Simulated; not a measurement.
**BaTl2S4: what a guessed cell relaxes into**

The task: take a trial cell of BaTl2S4 to zero force and stress.

Program: an electronic-structure code. Level of theory: DFT PBE, scalar-relativistic, plane waves, PAW. These are calculated values, not measurements.

### 1 Starting point

The structure is trigonal, space group R-3m (No. 166). The conventional cell has a = 7.055 Å, b = 7.055 Å, c = 13.945 Å, α = 90.00°, β = 90.00°, γ = 120.00°. Ba (site symmetry -3m) has 6 S at 3.09 Å in its first shell of neighbours. Around Tl (site symmetry 3m) lie 4 S at 2.68 to 2.91 Å. S (site symmetry -3m) has 2 Tl at 2.91 Å in its first shell of neighbours. S (site symmetry 2/m) has 2 Tl at 2.68 Å and 2 Ba at 3.09 Å in its first shell of neighbours.

As a file:

```cif
data_structure
_symmetry_space_group_name_H-M 'R-3m:H'
_symmetry_Int_Tables_number 166
_cell_length_a 7.0551
_cell_length_b 7.0551
_cell_length_c 13.9449
_cell_angle_alpha 90.000
_cell_angle_beta 90.000
_cell_angle_gamma 120.000
_cell_volume 601.11
loop_
_atom_site_label
_atom_site_type_symbol
_atom_site_symmetry_multiplicity
_atom_site_Wyckoff_symbol
_atom_site_fract_x
_atom_site_fract_y
_atom_site_fract_z
_atom_site_occupancy
Ba1 Ba 3 a 0.00000 0.00000 0.00000 1
Tl1 Tl 6 c 0.33333 0.66667 0.37542 1
S1 S 3 b 0.33333 0.66667 0.16667 1
S2 S 9 d 0.16667 0.33333 0.83333 1
```

The cell is invented: random cell by space group and Wyckoff sites (R-3m, No. 166). Lengths come from tabulated atomic sizes and are only a guess.

### 2 Probe: one point on a coarse mesh

Input file input.yaml:

```yaml
crystal:
  lattice:
    - [3.52755862, 2.03663692, 4.64830943]
    - [-3.52755862, 2.03663692, 4.64830943]
    - [0.0, -4.07327384, 4.64830943]
  atoms:
    - { symbol: Ba, position: [0.0, 0.0, 0.0] }
    - { symbol: Tl, position: [0.7087517, 0.7087517, 0.7087517] }
    - { symbol: Tl, position: [0.2912483, 0.2912483, 0.2912483] }
    - { symbol: S, position: [0.5, 0.5, 0.5] }
    - { symbol: S, position: [0.0, 0.0, 0.5] }
    - { symbol: S, position: [0.5, 0.0, 0.0] }
    - { symbol: S, position: [0.0, 0.5, 0.0] }
basis:
  ecutwfc: 420
kpoints:
  mp_grid: { grid: [3, 3, 3] }
hamiltonian:
  xc: pbe
scf:
  occupations: { method: gaussian, width: 0.1 }
  lower_state_search: "off"
output:
  forces: true
  stress: true
  eigenvalues: true
```

The run is started by

```sh
$ dft run input.yaml --threads 1 --pin off --max-ram 2560MiB --backend cpu --events-out ev --progress --plain --runs-dir out
```

Standard output, cut to the lines that bear on the results:

```text
Warning: RAYON_NUM_THREADS=1 ignored (pool sized by the plan → 1); use --threads N
[...]
Pseudopotentials: kind: paw
Pseudopotential: Ba, paw, valence charge 10, recommended cutoff 420 eV (normal), Ba.paw
Pseudopotential: Tl, paw, valence charge 13, recommended cutoff 420 eV (normal), Tl.paw
Pseudopotential: S, paw, valence charge 6, recommended cutoff 420 eV (normal), S.paw
Functional definition: PBE
[...]
Crystal: 7 atoms, lattice volume = 200.371 Å³
Basis set: ecut = 420 eV, 3909 PW (Γ), exchange–correlation on 90×90×90 points (8 copies of the dense FFT grid, shifted against one another)
Bands: 37, of which v1, the nominal top of the filled ones, is band 30 counted from 1 (29 counted from 0)
Symmetry: 12 space group operations
[...]
Free energy (F): -32447.740482 eV
[...]
E sigma→0 (E₀):  -32447.731582 eV
Entropy (-TS):   -0.017800 eV (-2.543 meV/atom)
Fermi energy:    5.838203 eV
[...]
--- Forces (eV/Å), atoms counted from 1 ---
  atom   1  Ba    -0.00000000     0.00000000     0.00000000
  atom   2  Tl    -0.00000000     0.00000000    -0.43520001
  atom   3  Tl     0.00000000    -0.00000000     0.43520001
  atom   4  S      0.00000000     0.00000000     0.00000000
  atom   5  S      0.00000000    -0.00000000     0.00000000
  atom   6  S     -0.00000000     0.00000000     0.00000000
  atom   7  S      0.00000000     0.00000000    -0.00000000
[...]
--- Stress (GPa, compression-positive) ---
        3.282904       0.000000      -0.000000
        0.000000       3.282904      -0.000000
       -0.000000       0.000000      -2.236786
  P = ⅓ Tr σ = 1.4430 GPa (14.430 kbar)
--- Band table (eV; the first three rows and the last of 6) ---
[...]
```

It took 2.4 s on 1 thread of AMD EPYC 7B13 (Zen 3), shared host; peak memory 0.47 GiB.

From the probe: pressure 1.4 GPa, largest force 0.44 eV/Å, gap on this mesh none (metal). A guess like this is first relaxed loosely on the coarse mesh.

(Continued in part 2 of 3.)
